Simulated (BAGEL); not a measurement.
# C2H5SSi (SMILES CC([SiH2])=S) at UHF/STO-3G (density fitting with qzvpp-jkfit)

What is the vertical ionisation energy of C2H5SSi at UHF/STO-3G (density fitting with qzvpp-jkfit)? 

The calculation is run with BAGEL 1.2.2.

4 further runs of the same task are left out: 4 that didn't finish. Runs told in other sessions of the task aren't counted.

### Step 1. Starting point

C2H5SSi has 9 atoms, charge 0, and is taken as a doublet. As SMILES, `CC([SiH2])=S`. The shape is that of a GFN2-xTB optimisation.

Bond lengths: C1–C2 1.499 Å, C2–Si3 1.810 Å, C2–S4 1.686 Å, C1–H5 1.091 Å, C1–H6 1.090 Å, C1–H7 1.089 Å, Si3–H8 1.447 Å, Si3–H9 1.457 Å. Some angles: C1–C2–Si3 124.0°, C1–C2–S4 119.5°, Si3–C2–S4 116.4°, C2–C1–H5 109.9°, C2–C1–H6 109.9°, C2–C1–H7 111.8°, C2–Si3–H8 119.9°, C2–Si3–H9 121.8°, H5–C1–H6 107.1°, H5–C1–H7 108.9°.

### Step 2. A single-point energy at UHF/STO-3G (density fitting with qzvpp-jkfit)

hf.json reads:

```json
{ "bagel": [

{
  "title": "molecule",
  "basis": "sto-3g",
  "df_basis": "qzvpp-jkfit",
  "angstrom": "true",
  "geometry": [
    { "atom": "C", "xyz": [    0.004330,    1.210560,   -0.513680 ] },
    { "atom": "C", "xyz": [   -0.392140,   -0.218610,   -0.298840 ] },
    { "atom": "Si", "xyz": [    0.368050,   -1.306340,    0.931750 ] },
    { "atom": "S", "xyz": [   -1.615490,   -0.892790,   -1.243720 ] },
    { "atom": "H", "xyz": [    0.390390,    1.340510,   -1.525350 ] },
    { "atom": "H", "xyz": [   -0.868850,    1.855960,   -0.418990 ] },
    { "atom": "H", "xyz": [    0.763420,    1.530540,    0.198030 ] },
    { "atom": "H", "xyz": [   -0.076970,   -2.678200,    1.053800 ] },
    { "atom": "H", "xyz": [    1.427260,   -0.841640,    1.817000 ] }
  ]
},
{ "title": "uhf", "nopen": 1 },
{ "title": "print", "file": "orbitals.molden", "orbitals": "true" }

]}
```

Launch:

```console
BAGEL_NUM_THREADS=1 BAGEL hf.json > hf.out
```

Output:

```text
* using 1 threads per process

  ===============================================================
  ===============================================================

  *** Geometry ***

  { "atom" : "C", "xyz" : [      0.008183,      2.287627,     -0.970715 ] },
  { "atom" : "C", "xyz" : [     -0.741037,     -0.413113,     -0.564726 ] },
  { "atom" : "Si", "xyz" : [      0.695514,     -2.468625,      1.760752 ] },
  { "atom" : "S", "xyz" : [     -3.052834,     -1.687129,     -2.350290 ] },
  { "atom" : "H", "xyz" : [      0.737730,      2.533197,     -2.882494 ] },
  { "atom" : "H", "xyz" : [     -1.641889,      3.507256,     -0.791776 ] },
  { "atom" : "H", "xyz" : [      1.442655,      2.892301,      0.374222 ] },
  { "atom" : "H", "xyz" : [     -0.145452,     -5.061065,      1.991393 ] },
  { "atom" : "H", "xyz" : [      2.697131,     -1.590469,      3.433632 ] },

  Number of auxiliary basis functions:      496

  Since a DF basis is specified, we compute 2- and 3-index integrals:
    o Being stored without compression. Storage requirement is 0.004 GB

  Number of basis functions:       33
  Number of electrons      :       47

    * METHOD: MOLECULE                             0.19

  *** Open-shell HF ***

  === Nuclear Repulsion ===
   189.1970795440

      * DIIS with orbital gradients will be used.

  === UHF iteration (sto-3g) ===
      0       -756.23732131          0.02708169           0.04
      1       -756.33592042          0.01831823           0.04
      2       -756.36513492          0.01270996           0.04
      3       -756.38360550          0.00164909           0.04
      4       -756.39220712          0.00143005           0.04
      5       -756.40069480          0.00136205           0.04
      6       -756.41571442          0.00088740           0.05
      7       -756.41960245          0.00032115           0.05
      8       -756.41954853          0.00025257           0.04
      9       -756.41966563          0.00005908           0.04
     10       -756.41968486          0.00003260           0.04
     11       -756.41968632          0.00000505           0.04
     12       -756.41968754          0.00000222           0.04
     13       -756.41968788          0.00000111           0.04
     14       -756.41968792          0.00000065           0.04
     15       -756.41968792          0.00000059           0.04
     16       -756.41968792          0.00000052           0.04
     17       -756.41968792          0.00000030           0.04
     18       -756.41968792          0.00000018           0.04
     19       -756.41968792          0.00000010           0.04
     20       -756.41968792          0.00000005           0.04
     21       -756.41968792          0.00000003           0.05
     22       -756.41968792          0.00000002           0.04
     23       -756.41968792          0.00000001           0.04
     24       -756.41968792          0.00000001           0.05
    * SCF iteration converged.

    * S^2 (UHF) is 1.2595

    * Permanent dipole moment:
           (   -0.302571,    -0.056539,    -0.277562) a.u.

    * METHOD: UHF                                  1.20

    * METHOD: PRINT                                0.00

  ===============================================================
```

It took 1.5 s on 1 thread of Arm Neoverse V1, shared host; peak memory 0.084 GiB.

### Step 3. The singlet cation at the same level

input.json reads:

```json
{ "bagel": [

{
  "title": "molecule",
  "basis": "sto-3g",
  "df_basis": "qzvpp-jkfit",
  "angstrom": true,
  "geometry": [
    { "atom": "C", "xyz": [    0.004330,    1.210560,   -0.513680 ] },
    { "atom": "C", "xyz": [   -0.392140,   -0.218610,   -0.298840 ] },
    { "atom": "Si", "xyz": [    0.368050,   -1.306340,    0.931750 ] },
    { "atom": "S", "xyz": [   -1.615490,   -0.892790,   -1.243720 ] },
    { "atom": "H", "xyz": [    0.390390,    1.340510,   -1.525350 ] },
    { "atom": "H", "xyz": [   -0.868850,    1.855960,   -0.418990 ] },
    { "atom": "H", "xyz": [    0.763420,    1.530540,    0.198030 ] },
    { "atom": "H", "xyz": [   -0.076970,   -2.678200,    1.053800 ] },
    { "atom": "H", "xyz": [    1.427260,   -0.841640,    1.817000 ] }
  ]
},
{ "title": "hf", "charge": 1 },
{ "title": "print", "file": "orbitals.molden", "orbitals": true }

]}
```

Launch:

```console
BAGEL_NUM_THREADS=1 BAGEL input.json > input.out
```

Output:

```text
* using 1 threads per process

  ===============================================================
  ===============================================================

  *** Geometry ***

  { "atom" : "C", "xyz" : [      0.008183,      2.287627,     -0.970715 ] },
  { "atom" : "C", "xyz" : [     -0.741037,     -0.413113,     -0.564726 ] },
  { "atom" : "Si", "xyz" : [      0.695514,     -2.468625,      1.760752 ] },
  { "atom" : "S", "xyz" : [     -3.052834,     -1.687129,     -2.350290 ] },
  { "atom" : "H", "xyz" : [      0.737730,      2.533197,     -2.882494 ] },
  { "atom" : "H", "xyz" : [     -1.641889,      3.507256,     -0.791776 ] },
  { "atom" : "H", "xyz" : [      1.442655,      2.892301,      0.374222 ] },
  { "atom" : "H", "xyz" : [     -0.145452,     -5.061065,      1.991393 ] },
  { "atom" : "H", "xyz" : [      2.697131,     -1.590469,      3.433632 ] },

  Number of auxiliary basis functions:      496

  Since a DF basis is specified, we compute 2- and 3-index integrals:
    o Being stored without compression. Storage requirement is 0.004 GB

  Number of basis functions:       33
  Number of electrons      :       47

    * METHOD: MOLECULE                             0.19

  *** RHF ***

  === Nuclear Repulsion ===
   189.1970795440

      * DIIS with orbital gradients will be used.

  === RHF iteration (sto-3g) ===
      0       -756.02214237          0.02229880           0.02
      1       -756.11638481          0.01893208           0.02
      2       -756.23182534          0.00154595           0.02
      3       -756.23394610          0.00070276           0.02
      4       -756.23451330          0.00031468           0.02
      5       -756.23465117          0.00007762           0.02
      6       -756.23465707          0.00000866           0.02
      7       -756.23465713          0.00000291           0.02
      8       -756.23465713          0.00000075           0.02
      9       -756.23465713          0.00000046           0.02
     10       -756.23465713          0.00000033           0.02
     11       -756.23465713          0.00000025           0.02
     12       -756.23465714          0.00000014           0.02
     13       -756.23465714          0.00000003           0.02
     14       -756.23465714          0.00000001           0.02
    * SCF iteration converged.

    * Permanent dipole moment:
           (   -0.935297,     0.890114,    -1.319075) a.u.

    * METHOD: HF                                   0.43

    * METHOD: PRINT                                0.00

  ===============================================================
```

It took 0.74 s on 1 thread of Arm Neoverse V1, shared host; peak memory 0.084 GiB.

### Step 4. Outcome

At UHF/STO-3G (density fitting with qzvpp-jkfit):

| quantity | value |
| --- | --- |
| doublet C2H5SSi: total energy | -756.41969 Eh |
| doublet C2H5SSi: dipole moment | 1.05 D |
| doublet C2H5SSi: ⟨S²⟩ | 1.260 |
| singlet cation: total energy | -756.23466 Eh |
| singlet cation: HOMO energy | -12.72 eV |
| singlet cation: LUMO energy | -3.52 eV |
| singlet cation: HOMO–LUMO gap | 9.20 eV |
| vertical ionisation energy (to the singlet cation) | 5.035 eV |

In words: Removing an electron at fixed nuclei costs 5.03 eV (486 kJ/mol). In a minimal basis such a difference can be off by several eV, whatever the method. ⟨S²⟩ (doublet C2H5SSi) is 1.26 where a pure doublet has 0.75: the reference is spin-contaminated.
